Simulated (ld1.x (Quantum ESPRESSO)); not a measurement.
# Co: generating and testing a TM potential

Do these settings give a usable potential? It is generated, then checked for transferability, scattering, ghosts and hardness.

Program: ld1.x (Quantum ESPRESSO) 7.5. Reference atom: PBE, scalar-relativistic, spherical and spin-unpolarised. All values are calculated.

### Step 1. Starting point

Typed settings, in words:

- element: cobalt (Co, Z = 27)
- type: norm-conserving Troullier–Martins (Kleinman–Bylander form)
- frozen core: [Ar]
- valence charge: 9
- reference configuration: 3d7 4s2 4p0
- partial waves: 4s (bound): rc 1.70 bohr; 4p (bound, empty): rc 3.10 bohr; 3d (bound): rc 1.80 bohr
- local potential: all-electron potential smoothed inside 2.35 bohr (lloc = -1)
- core correction: a·sin(br)/r model core, default radius (core density twice the valence density)

### Step 2. Generating the potential

Co.in

```
 &input
   title='Co', zed=27., rel=1, dft='PBE', iswitch=3,
   config='[Ar] 3d7 4s2 4p0',
   nld=3, rlderiv=3.35, eminld=-3.0, emaxld=5.0, deld=0.02
 /
 &inputp
   pseudotype=2, tm=.true., lloc=-1, rcloc=2.35,
   nlcc=.true.,
   file_pseudopw='Co.UPF', file_wfcaegen='ae.wfc', file_wfcncgen='nc.wfc', file_beta='beta', file_chi='chi'
 /
3
4S  1  0   2.00   0.00  1.70  1.70  0.0
4P  2  1   0.00   0.00  3.10  3.10  0.0
3D  3  2   7.00   0.00  1.80  1.80  0.0
 &test
   configts(1)='3d7 4s2 4p0'
 /
```

Run with:

```console
$ ld1.x < Co.in > Co.out
```

Output in Co.out (without the banner and most projector matrices):

```text
     Program LD1 v.7.5
     --------------------------- All-electron run ----------------------------

     Co
     scalar relativistic calculation

     atomic number is 27.00
     dft =PBE   lsd =0 sic =0 latt =0  beta=0.20 tr2=1.0E-14
     Exchange-correlation= PBE
                           (   1   4   3   4   0   0   0)
     mesh =1193 r(mesh) =  99.89935 a.u. xmin = -7.00 dx = 0.01250
     1 Ry =  13.60569312 eV, c = 137.03599908

     n l     nl                  e(Ry)          e(Ha)          e(eV)
     1 0     1S 1( 2.00)      -558.0826      -279.0413     -7593.1006
     2 0     2S 1( 2.00)       -66.0755       -33.0378      -899.0036
     2 1     2P 1( 6.00)       -56.5897       -28.2948      -769.9416
     3 0     3S 1( 2.00)        -7.5266        -3.7633      -102.4044
     3 1     3P 1( 6.00)        -4.8242        -2.4121       -65.6364
     3 2     3D 1( 7.00)        -0.6030        -0.3015        -8.2040
     4 0     4S 1( 2.00)        -0.4020        -0.2010        -5.4697
     4 1     4P 1( 0.00)        -0.0938        -0.0469        -1.2766

     final scf error:  8.6E-15 reached in  32 iterations

     Etot =   -2786.294851 Ry,   -1393.147426 Ha,  -37909.472698 eV

     Ekin =    2822.267919 Ry,    1411.133959 Ha,   38398.911213 eV
     Encl =   -6674.713191 Ry,   -3337.356595 Ha,  -90814.099355 eV
     Eh   =    1184.776043 Ry,     592.388022 Ha,   16119.699266 eV
     Exc  =    -118.625623 Ry,     -59.312811 Ha,   -1613.983821 eV

     normalization and overlap integrals

     s(1S/1S) =  1.000000  <r> =   0.0562  <r2> =    0.0042  r(max) =   0.0366
     s(2S/2S) =  1.000000  <r> =   0.2555  <r2> =    0.0770  r(max) =   0.2131
     s(2P/2P) =  1.000000  <r> =   0.2250  <r2> =    0.0622  r(max) =   0.1723
     s(3S/3S) =  1.000000  <r> =   0.7736  <r2> =    0.6913  r(max) =   0.6648
     s(3P/3P) =  1.000000  <r> =   0.8160  <r2> =    0.7864  r(max) =   0.6816
     s(3D/3D) =  1.000000  <r> =   1.0711  <r2> =    1.5569  r(max) =   0.6648
     s(4S/4S) =  1.000000  <r> =   2.8937  <r2> =    9.7888  r(max) =   2.3202
     s(4P/4P) =  1.000000  <r> =   4.4224  <r2> =   23.7598  r(max) =   3.2517

     ------------------------ End of All-electron run ------------------------

     --------------------- Generating NC pseudopotential ---------------------

      Generating local potential from pseudized AE potential:
      Matching radius rcloc =   2.3500

      Local pseudo, rcloc= 2.349 Estimated cut-off energy=     4.39 Ry

      Computing core charge for nlcc:

       r > 0.44 : true rho core
       r < 0.44 : rho core = a sin(br)/r    a=  24.68  b=   4.63

      Integrated core pseudo-charge :   9.74

      Wfc   4S  rcut= 1.698  Using Troullier-Martins method

      Wfc   4P  rcut= 3.093  Using Troullier-Martins method

      Wfc   3D  rcut= 1.785  Using Troullier-Martins method

     ------------------- End of pseudopotential generation -------------------

     [... the all-electron block is printed once more ...]


     Computing logarithmic derivative in   3.35494
     Computing logarithmic derivative in   3.35494
     Computing the partial wave expansion
     R is outside the sphere for l=    0 j= 0.00
     R is outside the sphere for l=    1 j= 0.00
     R is outside the sphere for l=    2 j= 0.00

     ---------------------- Testing the pseudopotential ----------------------

     Co
     scalar relativistic calculation

     atomic number is 27.00   valence charge is  9.00
     dft =PBE   lsd =0 sic =0 latt =0  beta=0.20 tr2=1.0E-14
     mesh =1193 r(mesh) =  99.89935 xmin = -7.00 dx = 0.01250

     n l     nl             e AE (Ry)        e PS (Ry)    De AE-PS (Ry)
     3 2     3D   1( 7.00)       -0.60298       -0.60298        0.00000
     1 0     4S   1( 2.00)       -0.40202       -0.40202       -0.00000
     2 1     4P   1( 0.00)       -0.09383       -0.09383        0.00000

     eps = 1.5E-15  iter =  6

     Etot =   -2786.294851 Ry,   -1393.147426 Ha,  -37909.472698 eV
     Etotps =   -75.502908 Ry,     -37.751454 Ha,   -1027.269391 eV

     Ekin =      76.434652 Ry,      38.217326 Ha,    1039.946420 eV
     Encl =    -112.169098 Ry,     -56.084549 Ha,   -1526.138321 eV
     Ehrt =      52.430015 Ry,      26.215008 Ha,     713.346697 eV
     Ecxc =     -34.207368 Ry,     -17.103684 Ha,    -465.414957 eV
     (Ecc =     -19.502904 Ry,      -9.751452 Ha,    -265.350533 eV)
     Epseu=     -57.991109 Ry,     -28.995554 Ha,    -789.009230 eV

     ---------------------- End of pseudopotential test ----------------------
```

Run time: 1.1 s. Hardware: 1 thread of Neoverse-V2, shared host. (Generation and the later configuration tests together.)

All-electron and pseudo partial waves u(r) = r·R(r), from the program's wave files:

| r (bohr) | 4p AE | 4p PS | 4s AE | 4s PS |
| --- | --- | --- | --- | --- |
| 0.155 | 0.0955 | 0.0029 | 0.1607 | 0.0360 |
| 0.310 | -0.0319 | 0.0115 | -0.0092 | 0.0706 |
| 0.465 | -0.1437 | 0.0257 | -0.2282 | 0.1030 |
| 0.620 | -0.1679 | 0.0453 | -0.2678 | 0.1332 |
| 0.775 | -0.1293 | 0.0700 | -0.1761 | 0.1636 |
| 0.930 | -0.0604 | 0.0994 | -0.0291 | 0.1990 |
| 1.085 | 0.0181 | 0.1330 | 0.1256 | 0.2461 |
| 1.240 | 0.0952 | 0.1700 | 0.2651 | 0.3102 |
| 1.395 | 0.1662 | 0.2095 | 0.3809 | 0.3899 |
| 1.550 | 0.2291 | 0.2503 | 0.4716 | 0.4720 |
| 1.705 | 0.2836 | 0.2910 | 0.5390 | 0.5390 |
| 1.860 | 0.3300 | 0.3302 | 0.5862 | 0.5862 |
| 2.015 | 0.3690 | 0.3665 | 0.6163 | 0.6163 |
| 2.170 | 0.4012 | 0.3984 | 0.6323 | 0.6323 |
| 2.325 | 0.4272 | 0.4254 | 0.6369 | 0.6369 |
| 2.480 | 0.4478 | 0.4469 | 0.6323 | 0.6323 |
| 2.635 | 0.4635 | 0.4632 | 0.6205 | 0.6205 |
| 2.790 | 0.4748 | 0.4747 | 0.6032 | 0.6032 |
| 2.945 | 0.4823 | 0.4823 | 0.5817 | 0.5817 |
| 3.100 | 0.4864 | 0.4864 | 0.5572 | 0.5572 |
| 3.255 | 0.4876 | 0.4876 | 0.5307 | 0.5307 |
| 3.410 | 0.4862 | 0.4862 | 0.5029 | 0.5029 |
| 3.565 | 0.4828 | 0.4828 | 0.4747 | 0.4747 |
| 3.720 | 0.4776 | 0.4776 | 0.4464 | 0.4464 |
| 3.875 | 0.4709 | 0.4709 | 0.4184 | 0.4184 |
| 4.030 | 0.4630 | 0.4630 | 0.3912 | 0.3912 |

### Step 3. Transferability test

Co.test.in

```
 &input
   title='Co', zed=27., rel=1, dft='PBE', iswitch=2,
   config='[Ar] 3d7 4s2 4p0'
 /
 &test
   file_pseudo='Co.UPF', nconf=8,
   configts(1)='3d7 4s2 4p0',
   configts(2)='3d7 4s1 4p0',
   configts(3)='3d7 4s0 4p0',
   configts(4)='3d6 4s0 4p0',
   configts(5)='3d6 4s2 4p1',
   configts(6)='3d7.5 4s1.5 4p0',
   configts(7)='3d7 4s0 4p2',
   configts(8)='3d7 4s0 4p1'
 /
```

Run with:

```console
$ ld1.x < Co.test.in > Co.test.out
```

Co.test.out, the pseudopotential blocks:

```text
     ---------------------- Testing the pseudopotential ----------------------

     Co
     scalar relativistic calculation

     atomic number is 27.00   valence charge is  9.00
     dft =PBE   lsd =0 sic =0 latt =0  beta=0.20 tr2=1.0E-14
     mesh =1193 r(mesh) =  99.89935 xmin = -7.00 dx = 0.01250

     n l     nl             e AE (Ry)        e PS (Ry)    De AE-PS (Ry)
     3 2     3D   1( 7.00)       -0.60298       -0.60298        0.00000
     1 0     4S   1( 2.00)       -0.40202       -0.40202       -0.00000
     2 1     4P   1( 0.00)       -0.09383       -0.09383        0.00000

     eps = 5.7E-15  iter =  6

     Etot =   -2786.294851 Ry,   -1393.147426 Ha,  -37909.472698 eV
     Etotps =   -75.502907 Ry,     -37.751454 Ha,   -1027.269389 eV

     Ekin =      76.434652 Ry,      38.217326 Ha,    1039.946419 eV
     Encl =    -112.169097 Ry,     -56.084549 Ha,   -1526.138316 eV
     Ehrt =      52.430015 Ry,      26.215007 Ha,     713.346692 eV
     Ecxc =     -34.207368 Ry,     -17.103684 Ha,    -465.414956 eV
     (Ecc =     -19.502904 Ry,      -9.751452 Ha,    -265.350533 eV)
     Epseu=     -57.991109 Ry,     -28.995554 Ha,    -789.009229 eV

     ---------------------- End of pseudopotential test ----------------------

     ---------------------- Testing the pseudopotential ----------------------

     Co
     scalar relativistic calculation

     atomic number is 27.00   valence charge is  9.00
     dft =PBE   lsd =0 sic =0 latt =0  beta=0.20 tr2=1.0E-14
     mesh =1193 r(mesh) =  99.89935 xmin = -7.00 dx = 0.01250

     n l     nl             e AE (Ry)        e PS (Ry)    De AE-PS (Ry)
     3 2     3D   1( 7.00)       -1.24646       -1.24433       -0.00213
     1 0     4S   1( 1.00)       -0.93803       -0.93851        0.00048
     2 1     4P   1( 0.00)       -0.54886       -0.54969        0.00083

     eps = 2.1E-15  iter =  7

     Etot =   -2785.631149 Ry,   -1392.815574 Ha,  -37900.442564 eV
     Etotps =   -74.838989 Ry,     -37.419495 Ha,   -1018.236323 eV
     dEtot_ae =       0.663703 Ry
     dEtot_ps =       0.663918 Ry,   Delta E=      -0.000216 Ry

     Ekin =      77.140830 Ry,      38.570415 Ha,    1049.554457 eV
     Encl =    -106.250584 Ry,     -53.125292 Ha,   -1445.612841 eV
     Ehrt =      47.017025 Ry,      23.508512 Ha,     639.699208 eV
     Ecxc =     -33.855700 Ry,     -16.927850 Ha,    -460.630264 eV
     (Ecc =     -19.502904 Ry,      -9.751452 Ha,    -265.350533 eV)
     Epseu=     -58.890560 Ry,     -29.445280 Ha,    -801.246883 eV

     ---------------------- End of pseudopotential test ----------------------

     ---------------------- Testing the pseudopotential ----------------------

     Co
     scalar relativistic calculation

     atomic number is 27.00   valence charge is  9.00
     dft =PBE   lsd =0 sic =0 latt =0  beta=0.20 tr2=1.0E-14
     mesh =1193 r(mesh) =  99.89935 xmin = -7.00 dx = 0.01250

     n l     nl             e AE (Ry)        e PS (Ry)    De AE-PS (Ry)
     3 2     3D   1( 7.00)       -1.98916       -1.98895       -0.00021
     1 0     4S   1( 0.00)       -1.53869       -1.54200        0.00331
     2 1     4P   1( 0.00)       -1.07841       -1.08329        0.00488

     eps = 3.8E-17  iter =  7

     Etot =   -2784.397424 Ry,   -1392.198712 Ha,  -37883.656885 eV
     Etotps =   -73.603600 Ry,     -36.801800 Ha,   -1001.427999 eV
     dEtot_ae =       1.897427 Ry
     dEtot_ps =       1.899307 Ry,   Delta E=      -0.001880 Ry

     Ekin =      78.079502 Ry,      39.039751 Ha,    1062.325748 eV
     Encl =     -99.336699 Ry,     -49.668349 Ha,   -1351.544636 eV
     Ehrt =      41.392959 Ry,      20.696480 Ha,     563.179903 eV
     Ecxc =     -33.481504 Ry,     -16.740752 Ha,    -455.539070 eV
     (Ecc =     -19.502904 Ry,      -9.751452 Ha,    -265.350533 eV)
     Epseu=     -60.257859 Ry,     -30.128930 Ha,    -819.849943 eV

     ---------------------- End of pseudopotential test ----------------------

     ---------------------- Testing the pseudopotential ----------------------

     Co
     scalar relativistic calculation

     atomic number is 27.00   valence charge is  9.00
     dft =PBE   lsd =0 sic =0 latt =0  beta=0.20 tr2=1.0E-14
     mesh =1193 r(mesh) =  99.89935 xmin = -7.00 dx = 0.01250

     n l     nl             e AE (Ry)        e PS (Ry)    De AE-PS (Ry)
     3 2     3D   1( 6.00)       -3.31966       -3.36158        0.04192  !
     1 0     4S   1( 0.00)       -2.38146       -2.40603        0.02457  !
     2 1     4P   1( 0.00)       -1.82341       -1.84268        0.01927  !

     eps = 7.8E-15  iter = 10

     Etot =   -2781.761040 Ry,   -1390.880520 Ha,  -37847.787048 eV
     Etotps =   -70.947201 Ry,     -35.473601 Ha,    -965.285850 eV
     dEtot_ae =       4.533812 Ry
     dEtot_ps =       4.555706 Ry,   Delta E=      -0.021894 Ry

     Ekin =      72.224332 Ry,      36.112166 Ha,     982.662097 eV
     Encl =     -87.337401 Ry,     -43.668701 Ha,   -1188.285882 eV
     Ehrt =      32.261701 Ry,      16.130850 Ha,     438.942801 eV
     Ecxc =     -32.012660 Ry,     -16.006330 Ha,    -435.554423 eV
     (Ecc =     -19.502904 Ry,      -9.751452 Ha,    -265.350533 eV)
     Epseu=     -56.083173 Ry,     -28.041587 Ha,    -763.050443 eV

     ---------------------- End of pseudopotential test ----------------------

     ---------------------- Testing the pseudopotential ----------------------

     Co
     scalar relativistic calculation

     atomic number is 27.00   valence charge is  9.00
     dft =PBE   lsd =0 sic =0 latt =0  beta=0.20 tr2=1.0E-14
     mesh =1193 r(mesh) =  99.89935 xmin = -7.00 dx = 0.01250

     n l     nl             e AE (Ry)        e PS (Ry)    De AE-PS (Ry)
     3 2     3D   1( 6.00)       -1.11526       -1.13455        0.01929  !
     1 0     4S   1( 2.00)       -0.57203       -0.57120       -0.00083
     2 1     4P   1( 1.00)       -0.19286       -0.18988       -0.00298

     eps = 8.0E-15  iter = 19

     Etot =   -2785.584838 Ry,   -1392.792419 Ha,  -37899.812478 eV
     Etotps =   -74.781316 Ry,     -37.390658 Ha,   -1017.451639 eV
     dEtot_ae =       0.710013 Ry
     dEtot_ps =       0.721591 Ry,   Delta E=      -0.011578 Ry

     Ekin =      71.162408 Ry,      35.581204 Ha,     968.213889 eV
     Encl =    -107.671086 Ry,     -53.835543 Ha,   -1464.939751 eV
     Ehrt =      48.498914 Ry,      24.249457 Ha,     659.861337 eV
     Ecxc =     -33.348258 Ry,     -16.674129 Ha,    -453.726162 eV
     (Ecc =     -19.502904 Ry,      -9.751452 Ha,    -265.350533 eV)
     Epseu=     -53.423295 Ry,     -26.711647 Ha,    -726.860952 eV

     ---------------------- End of pseudopotential test ----------------------

     ---------------------- Testing the pseudopotential ----------------------

     Co
     scalar relativistic calculation

     atomic number is 27.00   valence charge is  9.00
     dft =PBE   lsd =0 sic =0 latt =0  beta=0.20 tr2=1.0E-14
     mesh =1193 r(mesh) =  99.89935 xmin = -7.00 dx = 0.01250

     n l     nl             e AE (Ry)        e PS (Ry)    De AE-PS (Ry)
     3 2     3D   1( 7.50)       -0.44423       -0.43605       -0.00817  !
     1 0     4S   1( 1.50)       -0.35944       -0.36104        0.00159
     2 1     4P   1( 0.00)       -0.07538       -0.07651        0.00113

     eps = 6.5E-15  iter = 14

     Etot =   -2786.365447 Ry,   -1393.182723 Ha,  -37910.433198 eV
     Etotps =   -75.570936 Ry,     -37.785468 Ha,   -1028.194961 eV
     dEtot_ae =      -0.070595 Ry
     dEtot_ps =      -0.068028 Ry,   Delta E=      -0.002567 Ry

     Ekin =      78.548032 Ry,      39.274016 Ha,    1068.700420 eV
     Encl =    -113.611912 Ry,     -56.805956 Ha,   -1545.768812 eV
     Ehrt =      53.741165 Ry,      26.870582 Ha,     731.185799 eV
     Ecxc =     -34.513447 Ry,     -17.256724 Ha,    -469.579372 eV
     (Ecc =     -19.502904 Ry,      -9.751452 Ha,    -265.350533 eV)
     Epseu=     -59.734773 Ry,     -29.867387 Ha,    -812.732996 eV

     ---------------------- End of pseudopotential test ----------------------

     ---------------------- Testing the pseudopotential ----------------------

     Co
     scalar relativistic calculation

     atomic number is 27.00   valence charge is  9.00
     dft =PBE   lsd =0 sic =0 latt =0  beta=0.20 tr2=1.0E-14
     mesh =1193 r(mesh) =  99.89935 xmin = -7.00 dx = 0.01250

     n l     nl             e AE (Ry)        e PS (Ry)    De AE-PS (Ry)
     3 2     3D   1( 7.00)       -0.84920       -0.85012        0.00092
     1 0     4S   1( 0.00)       -0.55385       -0.55329       -0.00056
     2 1     4P   1( 2.00)       -0.20516       -0.20498       -0.00017

     eps = 5.0E-15  iter = 17

     Etot =   -2785.634942 Ry,   -1392.817471 Ha,  -37900.494175 eV
     Etotps =   -74.843290 Ry,     -37.421645 Ha,   -1018.294841 eV
     dEtot_ae =       0.659909 Ry
     dEtot_ps =       0.659617 Ry,   Delta E=       0.000292 Ry

     Ekin =      77.803138 Ry,      38.901569 Ha,    1058.565622 eV
     Encl =    -109.779837 Ry,     -54.889919 Ha,   -1493.630777 eV
     Ehrt =      50.370297 Ry,      25.185149 Ha,     685.322809 eV
     Ecxc =     -34.034125 Ry,     -17.017062 Ha,    -463.057857 eV
     (Ecc =     -19.502904 Ry,      -9.751452 Ha,    -265.350533 eV)
     Epseu=     -59.202764 Ry,     -29.601382 Ha,    -805.494638 eV

     ---------------------- End of pseudopotential test ----------------------

     ---------------------- Testing the pseudopotential ----------------------

     Co
     scalar relativistic calculation

     atomic number is 27.00   valence charge is  9.00
     dft =PBE   lsd =0 sic =0 latt =0  beta=0.20 tr2=1.0E-14
     mesh =1193 r(mesh) =  99.89935 xmin = -7.00 dx = 0.01250

     n l     nl             e AE (Ry)        e PS (Ry)    De AE-PS (Ry)
     3 2     3D   1( 7.00)       -1.35700       -1.35605       -0.00096
     1 0     4S   1( 0.00)       -1.00643       -1.00622       -0.00021
     2 1     4P   1( 1.00)       -0.60637       -0.60680        0.00043

     eps = 1.9E-15  iter =  9

     Etot =   -2785.236570 Ry,   -1392.618285 Ha,  -37895.074046 eV
     Etotps =   -74.444888 Ry,     -37.222444 Ha,   -1012.874295 eV
     dEtot_ae =       1.058281 Ry
     dEtot_ps =       1.058020 Ry,   Delta E=       0.000262 Ry

     Ekin =      77.860349 Ry,      38.930175 Ha,    1059.344017 eV
     Encl =    -105.170294 Ry,     -52.585147 Ha,   -1430.914743 eV
     Ehrt =      46.143808 Ry,      23.071904 Ha,     627.818487 eV
     Ecxc =     -33.765352 Ry,     -16.882676 Ha,    -459.401015 eV
     (Ecc =     -19.502904 Ry,      -9.751452 Ha,    -265.350533 eV)
     Epseu=     -59.513399 Ry,     -29.756699 Ha,    -809.721042 eV

     ---------------------- End of pseudopotential test ----------------------
```

The tests as a table, with energies relative to 3d7 4s2 4p0.

```csv
valence configuration,charge,ΔE all-electron (eV),error AE − PS (meV)
3d7 4s1 4p0,+1,9.030,-2.9
3d7 4s0 4p0,+2,25.816,-26
3d6 4s0 4p0,+3,61.686,-298
3d6 4s2 4p1,0,9.660,-158
3d7.5 4s1.5 4p0,0,-0.960,-35
3d7 4s0 4p2,0,8.979,+4.0
3d7 4s0 4p1,+1,14.399,+3.6
```

### Step 4. Does it scatter like the atom?

Taken from the files of the generation run. The phase is arctan(r·u′/u) with u = r·R, unwrapped, with energies in Ry. A pole is an energy at which the radial function vanishes at the test radius. The pseudo phase is shifted by a multiple of π to meet the all-electron one at the reference energy. Levels narrower than the energy grid can be missing from the poles. The last column is the largest difference on the grid between −1 and +1 Ry.

| channel | radius (bohr) | reference (Ry) | poles AE | poles PS | window around the reference with phases within 0.05 rad (Ry) | largest difference near zero (rad) |
| --- | --- | --- | --- | --- | --- | --- |
| s | 3.35 | -0.40 | 0.19, 4.54 | 0.18, 2.72 | below 1.2 | 0.017 |
| p | 3.35 | -0.09 | 0.91 | 0.88, 4.01 | below 1.7 | 0.008 |
| d | 3.35 | -0.60 | -0.57, 2.24 | -0.57, 2.47 | below 0.5 | 0.183 |

Phases (rad) along the scan:

| E (Ry) | d AE | d PS | p AE | p PS |
| --- | --- | --- | --- | --- |
| -3.00 | 1.402 | 1.402 | 1.389 | 1.389 |
| -2.52 | 1.388 | 1.388 | 1.370 | 1.370 |
| -2.04 | 1.368 | 1.369 | 1.344 | 1.343 |
| -1.56 | 1.341 | 1.341 | 1.303 | 1.303 |
| -1.08 | 1.292 | 1.293 | 1.230 | 1.229 |
| -0.60 | -1.290 | -1.290 | 1.047 | 1.046 |
| -0.12 | -1.940 | -1.935 | 0.063 | 0.063 |
| 0.36 | -2.219 | -2.192 | -1.300 | -1.303 |
| 0.84 | -3.405 | -3.223 | -1.550 | -1.557 |
| 1.32 | -4.383 | -4.309 | -1.666 | -1.684 |
| 1.80 | -4.614 | -4.572 | -1.778 | -1.838 |
| 2.28 | -4.720 | -4.682 | -1.984 | -2.385 |
| 2.76 | -4.801 | -4.753 | -2.861 | -4.220 |
| 3.24 | -4.898 | -4.818 | -4.213 | -4.559 |
| 3.72 | -5.103 | -4.901 | -4.498 | -4.669 |
| 4.20 | -6.178 | -5.063 | -4.601 | -4.739 |
| 4.68 | -7.450 | -5.688 | -4.659 | -4.807 |

### Step 5. Plane-wave convergence, by spherical Bessel functions

A separate test, outside the generator: the pseudo-atom's Hamiltonian at the reference potential is diagonalised in spherical Bessel functions j_l(qr) that vanish at 20 bohr, with q² up to the cutoff.

All-electron valence levels (Ry): 4s -0.4020, 4p -0.0938, 3d -0.6030. The lowest levels of each channel (Ry) by cutoff; the last column sums, over occupied levels, occupation times the distance from the level at 400 Ry. A positive value at high cutoff is not a bound level.

| cutoff (Ry) | s #1 | p #1 | d #1 | f #1 | Σ f·Δε (mRy) |
| --- | --- | --- | --- | --- | --- |
| 8 | -0.3901 | -0.0936 | 0.0600 | 0.1121 | 4665.1 |
| 15 | -0.3925 | -0.0938 | 0.0599 | 0.1121 | 4659.1 |
| 30 | -0.4007 | -0.0938 | 0.0583 | 0.1121 | 4631.6 |
| 45 | -0.4014 | -0.0938 | -0.2518 | 0.1121 | 2459.3 |
| 60 | -0.4018 | -0.0938 | -0.5492 | 0.1121 | 376.9 |
| 90 | -0.4020 | -0.0938 | -0.6024 | 0.1121 | 4.3 |
| 140 | -0.4020 | -0.0938 | -0.6028 | 0.1121 | 1.1 |
| 160 | -0.4020 | -0.0938 | -0.6029 | 0.1121 | 0.3 |
| 200 | -0.4020 | -0.0938 | -0.6030 | 0.1121 | 0.0 |
| 400 | -0.4020 | -0.0938 | -0.6030 | 0.1121 | 0.0 |

The sum stays within 10 mRy from 90 Ry and within 1 mRy from 160 Ry. The sum leaves out empty levels, which can need more. Ghost test: no level below the all-electron spectrum of its channel (s, p, d, f tested).

### Step 6. Summary of results

| quantity | value |
| --- | --- |
| cutoffs for 10 and 1 mRy, occupied levels | 90 Ry and 160 Ry |
| bound ghosts | none found |
| largest test error (AE − PS) | -298 meV, for 3d6 4s0 4p0 |
| largest phase difference near zero energy, channels read | 0.183 rad |

The worst unpolarised test, 3d6 4s0 4p0, is off by 298 meV on 61.7 eV; by total energies transferability rates as poor. That test lies far up in energy; among those under 40 eV, nearer to bonding, the largest error is 158 meV. It counts as hard, with 90 Ry needed at the looser tolerance. The slowest occupied level is 3d: taken alone it needs 90 Ry to come within 1 mRy, against 40 Ry for 4s. No bound ghost shows below the valence levels. Of the channels read, d scatters worst near zero energy, by up to 0.18 rad.
